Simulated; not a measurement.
# Si62P defect cell: relaxing the atoms, part 2 of 4

Aim: for Si62P defect cell, 5 runs in a chain (relaxing the atoms).

DFT r2SCAN, scalar-relativistic, plane waves, PAW, and further levels as typed in the inputs. The steps go on from the part before.

**3. Relaxing the atoms**

It takes the final geometry of step 2: 1 atom is set at new places; atoms are rattled by 0.02 Å.

The input, input.yaml:

```yaml
crystal:
  lattice:
    - [10.8884, 0.0, 0.0]
    - [0.0, 10.8884, 0.0]
    - [0.0, 0.0, 10.8884]
  atoms:
    - { symbol: P, position: [0.0020124143, 0.0025208845, 0.0003350076] }
    - { symbol: Si, position: [0.1262740136, 0.1242316566, 0.1220894213] }
    - { symbol: Si, position: [0.8829184188, 0.1298613394, 0.3666028741] }
    - { symbol: Si, position: [0.244605578, 0.0182567683, 0.2347527889] }
    - { symbol: Si, position: [0.2349938577, 0.2343200044, 0.0271775861] }
    - { symbol: Si, position: [0.12502937, 0.372922952, 0.3759616219] }
    - { symbol: Si, position: [0.3756453189, 0.1241945305, 0.371237688] }
    - { symbol: Si, position: [0.3714143121, 0.3712568271, 0.1253553338] }
    - { symbol: Si, position: [0.0057452131, 0.0020887144, 0.4992424467] }
    - { symbol: Si, position: [-0.0007694321, 0.2497221343, 0.7517592321] }
    - { symbol: Si, position: [0.2458504722, 0.001937379, 0.7543102725] }
    - { symbol: Si, position: [0.2462447266, 0.2482418327, 0.5009125839] }
    - { symbol: Si, position: [0.129189805, 0.1267218441, 0.6242398808] }
    - { symbol: Si, position: [0.1280460127, 0.3637416323, 0.8868547092] }
    - { symbol: Si, position: [0.3637993659, 0.1261817567, 0.8855900941] }
    - { symbol: Si, position: [0.3757238421, 0.373408134, 0.6293904953] }
    - { symbol: Si, position: [-0.0009025323, 0.5005148606, 0.0013892585] }
    - { symbol: Si, position: [-0.00169474, 0.7539776493, 0.247035754] }
    - { symbol: Si, position: [0.2497696915, 0.5015408685, 0.2495672951] }
    - { symbol: Si, position: [0.2486867309, 0.7535138294, 0.0016659127] }
    - { symbol: Si, position: [0.1297348173, 0.624954018, 0.1252866544] }
    - { symbol: Si, position: [0.1277190872, 0.8844727411, 0.3641084539] }
    - { symbol: Si, position: [0.3780305118, 0.6257342699, 0.3766031531] }
    - { symbol: Si, position: [0.376569615, 0.8801976867, 0.1272459673] }
    - { symbol: Si, position: [0.0031176455, 0.499224387, 0.5013463045] }
    - { symbol: Si, position: [-0.0016585816, 0.7472511161, 0.7489641174] }
    - { symbol: Si, position: [0.2492367719, 0.4948600074, 0.7523850729] }
    - { symbol: Si, position: [0.2474083288, 0.7489395464, 0.4966162456] }
    - { symbol: Si, position: [0.1236157552, 0.6278802249, 0.6242359728] }
    - { symbol: Si, position: [0.113867086, 0.8775171259, 0.8764716781] }
    - { symbol: Si, position: [0.372378332, 0.6244938782, 0.8765073393] }
    - { symbol: Si, position: [0.3719880486, 0.8776577421, 0.6271824425] }
    - { symbol: Si, position: [0.4984727295, -0.0012198144, -0.0018442357] }
    - { symbol: Si, position: [0.5021132891, 0.2522645243, 0.2534548761] }
    - { symbol: Si, position: [0.7553215276, 0.0011167773, 0.2498953896] }
    - { symbol: Si, position: [0.7525290476, 0.2474169004, 0.0004885356] }
    - { symbol: Si, position: [0.6247813909, 0.1244275725, 0.1288857294] }
    - { symbol: Si, position: [0.6280381831, 0.372323242, 0.3755430925] }
    - { symbol: Si, position: [0.8757473622, 0.3742118976, 0.1293851897] }
    - { symbol: Si, position: [0.4987456181, 0.0014161907, 0.4994468994] }
    - { symbol: Si, position: [0.4965720807, 0.2504299806, 0.7537206641] }
    - { symbol: Si, position: [0.7469515977, -0.0006993693, 0.7491024609] }
    - { symbol: Si, position: [0.7548088027, 0.2500021817, 0.496586014] }
    - { symbol: Si, position: [0.6208145728, 0.1271589252, 0.6245219877] }
    - { symbol: Si, position: [0.6222475577, 0.3698412411, 0.8782142876] }
    - { symbol: Si, position: [0.8765694597, 0.1169164723, 0.8783461807] }
    - { symbol: Si, position: [0.8749997047, 0.3702987209, 0.624711683] }
    - { symbol: Si, position: [0.495178145, 0.4963697744, -0.0001973491] }
    - { symbol: Si, position: [0.4998838203, 0.7501886828, 0.2492892098] }
    - { symbol: Si, position: [0.75257317, 0.5021317607, 0.2523243187] }
    - { symbol: Si, position: [0.7481902482, 0.7480147154, -0.0029841095] }
    - { symbol: Si, position: [0.6254209822, 0.6260862725, 0.1241580281] }
    - { symbol: Si, position: [0.6279696602, 0.8757046976, 0.3727858092] }
    - { symbol: Si, position: [0.8769870005, 0.6255632338, 0.3747500215] }
    - { symbol: Si, position: [0.8732365963, 0.8743909046, 0.1162222028] }
    - { symbol: Si, position: [0.4977112536, 0.4999920062, 0.4983398885] }
    - { symbol: Si, position: [0.4977962096, 0.7459165762, 0.749391663] }
    - { symbol: Si, position: [0.7498153114, 0.5014534384, 0.7516577206] }
    - { symbol: Si, position: [0.7528842398, 0.7497250644, 0.5023431932] }
    - { symbol: Si, position: [0.6243813111, 0.6240490216, 0.622596902] }
    - { symbol: Si, position: [0.6237523998, 0.8757755835, 0.872405436] }
    - { symbol: Si, position: [0.8735396098, 0.6221078836, 0.8729917759] }
    - { symbol: Si, position: [0.8746202684, 0.872904988, 0.6240138862] }
total_charge: -1
scf:
  occupations: { method: gaussian, width: 0.01 }
output:
  forces: true
  stress: false
  eigenvalues: true
kpoints:
  mp_grid: { grid: [2, 2, 2], shift: [0.5, 0.5, 0.5] }
hamiltonian:
  xc: r2scan
relax:
  f_tol: 0.015
  max_steps: 120
```

Run with:

```sh
$ dft run input.yaml --threads 8 --pin off --max-ram 24576MiB --backend cpu --events-out ev --progress --plain --runs-dir out
```

Log:

```text
Warning: RAYON_NUM_THREADS=8 ignored (pool sized by the plan → 8); use --threads N
Engine: dft, x86_64-unknown-linux-gnu
Pseudopotentials: kind: paw
Pseudopotential: P, paw, valence charge 5, recommended cutoff 500 eV (meta_gga), P.paw
Pseudopotential: Si, paw, valence charge 4, recommended cutoff 500 eV (meta_gga), Si.paw
Functional definition: r2SCAN
  parameter k0 = 0.174
  parameter k1 = 0.065
  parameter a1 = 4.9479
  exchange = r2scan_x(k0 = k0, k1 = k1, a1 = a1)
  correlation = r2scan_c
Crystal: 63 atoms, lattice volume = 1290.899 Å³
Basis set: ecut = 500 eV, 32795 PW (Γ), exchange–correlation on 320×320×320 points (64 copies of the dense FFT grid, shifted against one another)
Bands: 190, of which v1, the nominal top of the filled ones, is band 127 counted from 1 (126 counted from 0)
Symmetry: 1 space group operations
Space group: P1 (ITA 1), of the structure as read, at distance tolerance 1.1e-4 Å
k-points: 4 of 8 (time reversal used)
Non-local potential: P, projectors of the file, l = 0: 2, l = 1: 2, l = 2: 2
Non-local potential: Si, projectors of the file, l = 0: 2, l = 1: 2, l = 2: 2
PAW form: soft (Blöchl's): semilocal exchange-correlation on the pseudo side does not see the compensation charge
PAW frozen core: P, regenerated for the run's functional (the file was generated under x = pbe(κ = 0.804, μ = 0.2195149727645171), c = pbe(β = 0.06672455060314922))
PAW frozen core: Si, regenerated for the run's functional (the file was generated under x = pbe(κ = 0.804, μ = 0.2195149727645171), c = pbe(β = 0.06672455060314922))
PAW one-centre angular grid: P, 302 points (default); XC on 160 Gauss nodes
PAW one-centre angular grid: Si, 302 points (default); XC on 160 Gauss nodes
Initial density: superposition of atomic densities (neutral atoms scaled as one to the charged cell's electrons: chi_scale 0, normalization atom), corrected by the library's trained network
Initial wavefunctions: pseudopotential atomic-orbital guess
Functional: x = r2scan, c = r2scan; τ floored in thin density (d = 2e-4 eV/Å³)
SCF iter   1: F=—  HF=-40368.156265 eV  |F-HF|=—  |Δ(HF+E_count)|=         —  Δρ=4.54e-3  dr2=7.69e-1  dr2_τ=3.84e-1  ethr=1.77e-3  ⟨swp⟩=8.0  Hψ=4049  notcnv=0  defer=126
preconditioner: auto → Resta (q_TF=auto, 2.081 Å⁻¹)  ε∞=5.0  [insulator: Δε(μ)=0.066 eV  Ē_g=8.267 eV  σ=0.010 eV  W_gap=1.00  n_scr=202 (ndim 8)  ℏωp=16.5 eV  f_vac=0.000  D(μ)=0.00/eV (n_scr^D=0)  ε∞_Penn≈5.0]
SCF iter   2: F=—  HF=-40368.524067 eV  |F-HF|=—  |Δ(HF+E_count)|=   3.68e-1  Δρ=2.59e-3  dr2=1.25e-1  dr2_τ=7.18e-4  ethr=3.03e-4  ⟨swp⟩=3.0  Hψ=1256  notcnv=0  defer=230
SCF iter   3: F=—  HF=-40368.507719 eV  |F-HF|=—  |Δ(HF+E_count)|=   1.63e-2  Δρ=1.36e-3  dr2=5.26e-2  dr2_τ=2.44e-4  ethr=4.92e-5  ⟨swp⟩=2.8  Hψ=1001  notcnv=0  defer=230
SCF iter   4: F=—  HF=-40368.503017 eV  |F-HF|=—  |Δ(HF+E_count)|=   4.70e-3  Δρ=6.64e-4  dr2=2.37e-2  dr2_τ=1.04e-4  ethr=2.07e-5  ⟨swp⟩=3.0  Hψ=960  notcnv=0  defer=230
SCF iter   5: F=—  HF=-40368.501703 eV  |F-HF|=—  |Δ(HF+E_count)|=   1.31e-3  Δρ=3.50e-4  dr2=6.95e-3  dr2_τ=2.71e-5  ethr=9.35e-6  ⟨swp⟩=2.0  Hψ=594  notcnv=0  defer=230
SCF iter   6: F=—  HF=-40368.501262 eV  |F-HF|=—  |Δ(HF+E_count)|=   4.41e-4  Δρ=9.48e-5  dr2=1.86e-4  dr2_τ=1.95e-6  ethr=2.73e-6  ⟨swp⟩=2.0  Hψ=555  notcnv=0  defer=230
SCF iter   7: F=—  HF=-40368.501232 eV  |F-HF|=—  |Δ(HF+E_count)|=   3.00e-5  Δρ=4.11e-5  dr2=2.99e-5  dr2_τ=2.43e-7  ethr=7.34e-8  ⟨swp⟩=2.0  Hψ=1186  notcnv=0  defer=230
SCF iter   8: F=-40368.501254 eV  HF=-40368.501253 eV  |F-HF|=1.09e-6  |Δ(HF+E_count)|=   2.07e-5  Δρ=1.29e-5  dr2=2.89e-6  dr2_τ=2.28e-8  ethr=2.21e-9  ⟨swp⟩=19.8  Hψ=5689  notcnv=0
SCF 1 converged in 8 iterations: F = -40368.501254 eV  dr2 = 2.89e-6
relax step   1: F+E_penalty+E_count = -40368.50125419 eV  Δ(F+E_penalty+E_count) = +0.000e0 eV  max|allowed force component| = 5.771e0 eV/Å  Δτ_max = 0.0000 Å  (8 SCF iters, dr2 threshold 5.63e-6 eV, accepted)
[... from here on, the SCF cycles and remarks between the steps are left out, and one step in 2 is shown ...]
relax step   2: F+E_penalty+E_count = -40370.73794105 eV  Δ(F+E_penalty+E_count) = -2.237e0 eV  max|allowed force component| = 1.542e0 eV/Å  Δτ_max = 0.1948 Å  (8 SCF iters, dr2 threshold 1.00e-4 eV, accepted)
relax step   4: F+E_penalty+E_count = -40371.09812460 eV  Δ(F+E_penalty+E_count) = -4.518e-2 eV  max|allowed force component| = 9.958e-2 eV/Å  Δτ_max = 0.0362 Å  (6 SCF iters, dr2 threshold 8.22e-6 eV, accepted)
relax step   6: F+E_penalty+E_count = -40371.11243203 eV  Δ(F+E_penalty+E_count) = -1.431e-2 eV  max|allowed force component| = 6.177e-2 eV/Å  Δτ_max = 0.0478 Å  (9 SCF iters, accepted)
relax step   8: F+E_penalty+E_count = -40371.12097098 eV  Δ(F+E_penalty+E_count) = -8.539e-3 eV  max|allowed force component| = 1.013e-1 eV/Å  Δτ_max = 0.0487 Å  (7 SCF iters, accepted)
relax step  10: F+E_penalty+E_count = -40371.15226926 eV  Δ(F+E_penalty+E_count) = -1.739e-2 eV  max|allowed force component| = 2.517e-1 eV/Å  Δτ_max = 0.0728 Å  (5 SCF iters, dr2 threshold 2.35e-5 eV, accepted)
relax step  12: F+E_penalty+E_count = -40371.06979425 eV  Δ(F+E_penalty+E_count) = +1.124e-1 eV  max|allowed force component| = 4.478e-1 eV/Å  Δτ_max = 0.1679 Å  (7 SCF iters, dr2 threshold 4.24e-5 eV, rejected (line search))
relax step  14: F+E_penalty+E_count = -40371.18837257 eV  Δ(F+E_penalty+E_count) = +6.829e-3 eV  max|allowed force component| = 1.477e-1 eV/Å  Δτ_max = 0.0844 Å  (6 SCF iters, dr2 threshold 5.71e-6 eV, rejected (line search))
relax step  16: F+E_penalty+E_count = -40371.20336512 eV  Δ(F+E_penalty+E_count) = -1.535e-4 eV  max|allowed force component| = 6.959e-3 eV/Å  Δτ_max = 0.0056 Å  (5 SCF iters, accepted)
[... 3 lines left out ...]
SCF 17 converged in 2 iterations: F = -40371.203365 eV  dr2 = 1.12e-8
SCF converged after 2 iterations
Free energy (F): -40371.203365 eV
Harris-Foulkes:  -40371.203365 eV  (|F-HF|=8.16e-9)
Internal energy: -40371.203365 eV  (E = F + TS)
E sigma→0 (E₀):  -40371.203365 eV
Fermi energy:    6.499047 eV
--- Per-component energies (eV) ---
  E_band       = 177.932778
  E_kinetic    = 2564.347503
  E_local      = -1756.209506  (includes V_loc(G=0)·N_el)
  E_nonlocal   = 1579.786852
  E_hartree    = 486.809249
  E_xc         = -3250.697553
  E_vxc        = -3148.467102  (∫ρ·V_xc dr)
  E_paw        = -32781.943353  (= ΣΔE_a)
  E_vpaw       = -159.253498  (= ΣTr[D̂ρ^β])
  E_aug_tail   = 0.000273  (compensation charges beyond the density's cutoff)
  E_vtau       = 124.109503  (kinetic-family band-sum trace: ∫τ·v_τ [+ j·A + Jᵃ·Aᵃ] dr)
  E_ewald      = -7208.467141
  E_core_change = -4.829687  (= ΣΔE_core)
  E_smearing   = -0.000000  (= −TS)
  E_closure    = 0.000000  (closes the sum)
  E_deformation_potential = -12.274686  (in the stress; not in F)
  Σ components = -40371.203365   (vs F -40371.203365, Δ=0.00e0)
--- Forces (eV/Å), atoms counted from 1 ---
  atom   1  P      0.00370836     0.00480959     0.00199586
  atom   2  Si     0.00233439    -0.00693698    -0.00561119
  atom   3  Si    -0.00226756     0.00072407    -0.00003230
  atom   4  Si     0.00154714    -0.00301345    -0.00009790
  atom   5  Si     0.00048082    -0.00118033    -0.00432834
  atom   6  Si     0.00154538    -0.00113465    -0.00147177
  atom   7  Si    -0.00013422     0.00050526     0.00043891
  atom   8  Si    -0.00022700    -0.00088478    -0.00145230
  atom   9  Si     0.00249447    -0.00112109     0.00315934
  atom  10  Si     0.00118438    -0.00157428     0.00041977
  atom  11  Si    -0.00016916    -0.00039410     0.00010644
  atom  12  Si     0.00050914    -0.00194008     0.00444684
  atom  13  Si     0.00061854    -0.00232096     0.00126105
  atom  14  Si    -0.00099431     0.00204095    -0.00020559
  atom  15  Si     0.00195527    -0.00458930     0.00065457
  atom  16  Si     0.00127398     0.00428471    -0.00068745
  atom  17  Si     0.00178727     0.00207873    -0.00173369
  atom  18  Si    -0.00005455    -0.00048433    -0.00154274
  atom  19  Si     0.00133563     0.00334508    -0.00376919
  atom  20  Si     0.00125336    -0.00147165    -0.00130957
  atom  21  Si    -0.00017397     0.00013364    -0.00265914
  atom  22  Si    -0.00160151     0.00065491     0.00161092
  atom  23  Si     0.00017445     0.00011071     0.00511842
  atom  24  Si     0.00120054     0.00006398    -0.00501897
  atom  25  Si     0.00014817     0.00185961     0.00311882
  atom  26  Si     0.00022237     0.00092609     0.00075363
  atom  27  Si     0.00098619     0.00057762     0.00207975
  atom  28  Si     0.00159794     0.00283798     0.00131580
  atom  29  Si     0.00216419     0.00015217     0.00042415
  atom  30  Si     0.00557001    -0.00195173    -0.00109905
  atom  31  Si     0.00183590     0.00121157    -0.00018192
  atom  32  Si     0.00221143     0.00001855     0.00234303
  atom  33  Si     0.00215659    -0.00145500    -0.00156386
  atom  34  Si     0.00028966    -0.00108382    -0.00142462
  atom  35  Si    -0.00159084    -0.00226926    -0.00342202
  atom  36  Si    -0.00096717    -0.00184626    -0.00323517
  atom  37  Si    -0.00089926    -0.00104390    -0.00258180
  atom  38  Si    -0.00091261     0.00020928     0.00168268
  atom  39  Si    -0.00403487     0.00020163     0.00005950
  atom  40  Si    -0.00234538    -0.00146356     0.00094270
  atom  41  Si     0.00015916    -0.00068564     0.00062054
  atom  42  Si     0.00025785    -0.00062593     0.00192063
  atom  43  Si    -0.00161001    -0.00036300     0.00391950
  atom  44  Si    -0.00080627    -0.00506447     0.00019499
  atom  45  Si    -0.00097390     0.00436060     0.00126543
  atom  46  Si    -0.00271668     0.00010221    -0.00041200
  atom  47  Si    -0.00023215     0.00238380     0.00242257
  atom  48  Si    -0.00237414     0.00133850    -0.00092616
  atom  49  Si     0.00014366     0.00009799    -0.00135544
  atom  50  Si    -0.00194152     0.00298986    -0.00000292
  atom  51  Si    -0.00057788     0.00257159    -0.00110687
  atom  52  Si    -0.00026512     0.00028556    -0.00572862
  atom  53  Si    -0.00056162     0.00090011     0.00520914
  atom  54  Si     0.00083029     0.00123533     0.00203689
  atom  55  Si    -0.00127681    -0.00004553    -0.00025113
  atom  56  Si     0.00279785     0.00206707     0.00202425
  atom  57  Si    -0.00033694     0.00041439     0.00062138
  atom  58  Si    -0.00125848    -0.00002043    -0.00085456
  atom  59  Si    -0.00188765    -0.00179590     0.00067007
  atom  60  Si    -0.00180097     0.00120859     0.00210489
  atom  61  Si    -0.00193884    -0.00015632    -0.00113468
  atom  62  Si    -0.00378828     0.00029081     0.00036630
  atom  63  Si    -0.00406045    -0.00007014    -0.00011257
  max |Σ_I F_I| component: 5.72e-6 eV/Å
--- Band table (eV) ---
[... 4 lines left out ...]
--- Relaxed structure (16 steps of the walk, 12 accepted, 0 SCFs on fresh bases) ---
  F+E_penalty+E_count = -40371.20336512 eV   max|allowed force component| = 6.959e-3 eV/Å
  atoms:
    - { symbol: P, position: [0.00036729645392872336, -0.002023319078568918, -0.0014467773619817796] }
    - { symbol: Si, position: [0.09121927621499734, 0.136997122687566, 0.13747901139978766] }
    - { symbol: Si, position: [0.902585687246065, 0.1372211193369415, 0.36531401074965997] }
    - { symbol: Si, position: [0.23906183619204582, 0.006392501648848341, 0.2458202901970557] }
    - { symbol: Si, position: [0.23911159234330273, 0.24530616807176175, 0.006927586790560064] }
    - { symbol: Si, position: [0.09731022371793902, 0.36265344874611505, 0.36312900426055794] }
    - { symbol: Si, position: [0.3691874370022648, 0.12680913273608652, 0.3731066478972732] }
    - { symbol: Si, position: [0.3692033927107679, 0.37260222921927594, 0.12737895435214835] }
    - { symbol: Si, position: [-0.0014581583633208506, -0.00040402059138130184, 0.5004050992072767] }
    - { symbol: Si, position: [0.0012902207978482225, 0.24930574389763618, 0.751044133019933] }
    - { symbol: Si, position: [0.2500865578420066, 0.0017361885149857715, 0.7516080755522788] }
    - { symbol: Si, position: [0.24004094331486908, 0.2535188064814972, 0.4933464804666729] }
    - { symbol: Si, position: [0.12511829738505184, 0.12432662032771026, 0.6243611411091844] }
    - { symbol: Si, position: [0.125554495503309, 0.37551596148560606, 0.876087537358639] }
    - { symbol: Si, position: [0.3726200649266386, 0.12673019291337137, 0.8795046203198723] }
    - { symbol: Si, position: [0.3726303256306932, 0.373199200619174, 0.6217591412630417] }
    - { symbol: Si, position: [-0.001402672140343113, 0.499861938455419, 0.00017449804026078354] }
    - { symbol: Si, position: [0.001300704147286318, 0.750514493237646, 0.2498519308097419] }
    - { symbol: Si, position: [0.24005967579348722, 0.4928638094938519, 0.2540761294189171] }
    - { symbol: Si, position: [0.2500921745694332, 0.7511215989965464, 0.0022697488071445533] }
    - { symbol: Si, position: [0.12515562118254914, 0.6238718280872299, 0.12486926215689349] }
    - { symbol: Si, position: [0.12554435752214088, 0.8755491033011541, 0.37606355070551944] }
    - { symbol: Si, position: [0.372659028882958, 0.6212167388396967, 0.3737460689931784] }
    - { symbol: Si, position: [0.3726246958667275, 0.8789835800443724, 0.12728358657927297] }
    - { symbol: Si, position: [-0.0003392151949377896, 0.49907567269579045, 0.4995892296484639] }
    - { symbol: Si, position: [-0.0021096294446541616, 0.748850504024457, 0.7494180748862371] }
    - { symbol: Si, position: [0.25058992928229123, 0.4989687522067249, 0.7493469762703051] }
    - { symbol: Si, position: [0.2505830770043241, 0.7487914755979319, 0.4994917787675122] }
    - { symbol: Si, position: [0.12511697568902774, 0.6243128983600644, 0.6248541161184744] }
    - { symbol: Si, position: [0.12346921223051688, 0.8738246425557183, 0.874343990485745] }
    - { symbol: Si, position: [0.374689952578031, 0.6244963998341712, 0.8756458454245862] }
    - { symbol: Si, position: [0.3746794165993001, 0.8750907008302483, 0.6250133606902837] }
    - { symbol: Si, position: [0.5008289700186096, 0.0022675409869365344, 0.002809736391363017] }
    - { symbol: Si, position: [0.4995245599085142, 0.2501794768707159, 0.25072496251234994] }
    - { symbol: Si, position: [0.760562631932015, 0.00909264383329948, 0.2538646769718826] }
    - { symbol: Si, position: [0.7606136799820296, 0.2532852994516786, 0.009707768068485757] }
    - { symbol: Si, position: [0.6291403965224448, 0.12689411420378185, 0.12746929291861164] }
    - { symbol: Si, position: [0.6295328967073883, 0.37331492784886083, 0.3738416530018484] }
    - { symbol: Si, position: [0.9027241133042214, 0.3647358571492877, 0.1378473044667755] }
    - { symbol: Si, position: [0.49843031059428305, 0.0021518194888453133, 0.4980938450953065] }
    - { symbol: Si, position: [0.4992870912100654, 0.24975235033796708, 0.750577650815637] }
    - { symbol: Si, position: [0.7490240700159047, -0.0007789888022785903, 0.7501427788157354] }
    - { symbol: Si, position: [0.7588374232104292, 0.24611336836599096, 0.4940499754380341] }
    - { symbol: Si, position: [0.626848850335976, 0.12682453313117065, 0.6226160841665599] }
    - { symbol: Si, position: [0.6271574260809752, 0.3722816672529989, 0.8789301774850566] }
    - { symbol: Si, position: [0.875039990559682, 0.12354762432738142, 0.8768576193326967] }
    - { symbol: Si, position: [0.8734176823652475, 0.3743703935505653, 0.6258372161440409] }
    - { symbol: Si, position: [0.49844976569943805, 0.49754734819014595, 0.002685923022007268] }
    - { symbol: Si, position: [0.4992858723297768, 0.7500285154895757, 0.2502998391219581] }
    - { symbol: Si, position: [0.7588869326491423, 0.4935031739986498, 0.246668888439025] }
    - { symbol: Si, position: [0.7490402261456164, 0.7495545446128792, -0.00022570111076667724] }
    - { symbol: Si, position: [0.6268599644611198, 0.6220493100875906, 0.12738166809433063] }
    - { symbol: Si, position: [0.6271148678406482, 0.8783688551343242, 0.3728399143232066] }
    - { symbol: Si, position: [0.8734057702344072, 0.6253386829640565, 0.3749226324300005] }
    - { symbol: Si, position: [0.8750157437957166, 0.8762873262812867, 0.12411034325786187] }
    - { symbol: Si, position: [0.5006590252409914, 0.49745470096443534, 0.4980079815056936] }
    - { symbol: Si, position: [0.4994709051070374, 0.7495836309818197, 0.750119363075169] }
    - { symbol: Si, position: [0.7481074137198874, 0.4988666238698988, 0.7511661363872107] }
    - { symbol: Si, position: [0.7481001922816978, 0.7506498797184881, 0.4994255220220043] }
    - { symbol: Si, position: [0.6237267830141641, 0.6238787041151141, 0.624415374171025] }
    - { symbol: Si, position: [0.6232574295668001, 0.8754968783682485, 0.8760738075307537] }
    - { symbol: Si, position: [0.8741296586881221, 0.6241690545842713, 0.875081692242186] }
    - { symbol: Si, position: [0.8741195699910992, 0.8745272974643635, 0.6247637793794539] }
```

It took 7.1 min on 8 threads of Intel Xeon Platinum 8488C (Sapphire Rapids), shared host; peak memory 6.9 GiB.

Step by step:

| step | E - E(step 1) (eV/cell) | largest force component (eV/Å) |
| --- | --- | --- |
| 1 | 0.0000 | 5.7710 |
| 2 | -2.2367 | 1.5425 |
| 3 | -2.5517 | 0.3627 |
| 4 | -2.5969 | 0.0996 |
| 5 | -2.4769 | 0.4751 |
| 6 | -2.6112 | 0.0618 |
| 7 | -2.6051 | 0.1820 |
| 8 | -2.6197 | 0.1013 |
| 9 | -2.6336 | 0.1534 |
| 10 | -2.6510 | 0.2517 |
| 11 | -2.6810 | 0.2277 |
| 12 | -2.5685 | 0.4478 |
| 13 | -2.6939 | 0.1312 |
| 14 | -2.6871 | 0.1477 |
| 15 | -2.7020 | 0.0208 |
| 16 | -2.7021 | 0.0070 |

Step 1 is the start. Steps 5, 7, 12, 14 were tried and not accepted.

(Continued in part 3 of 4.)
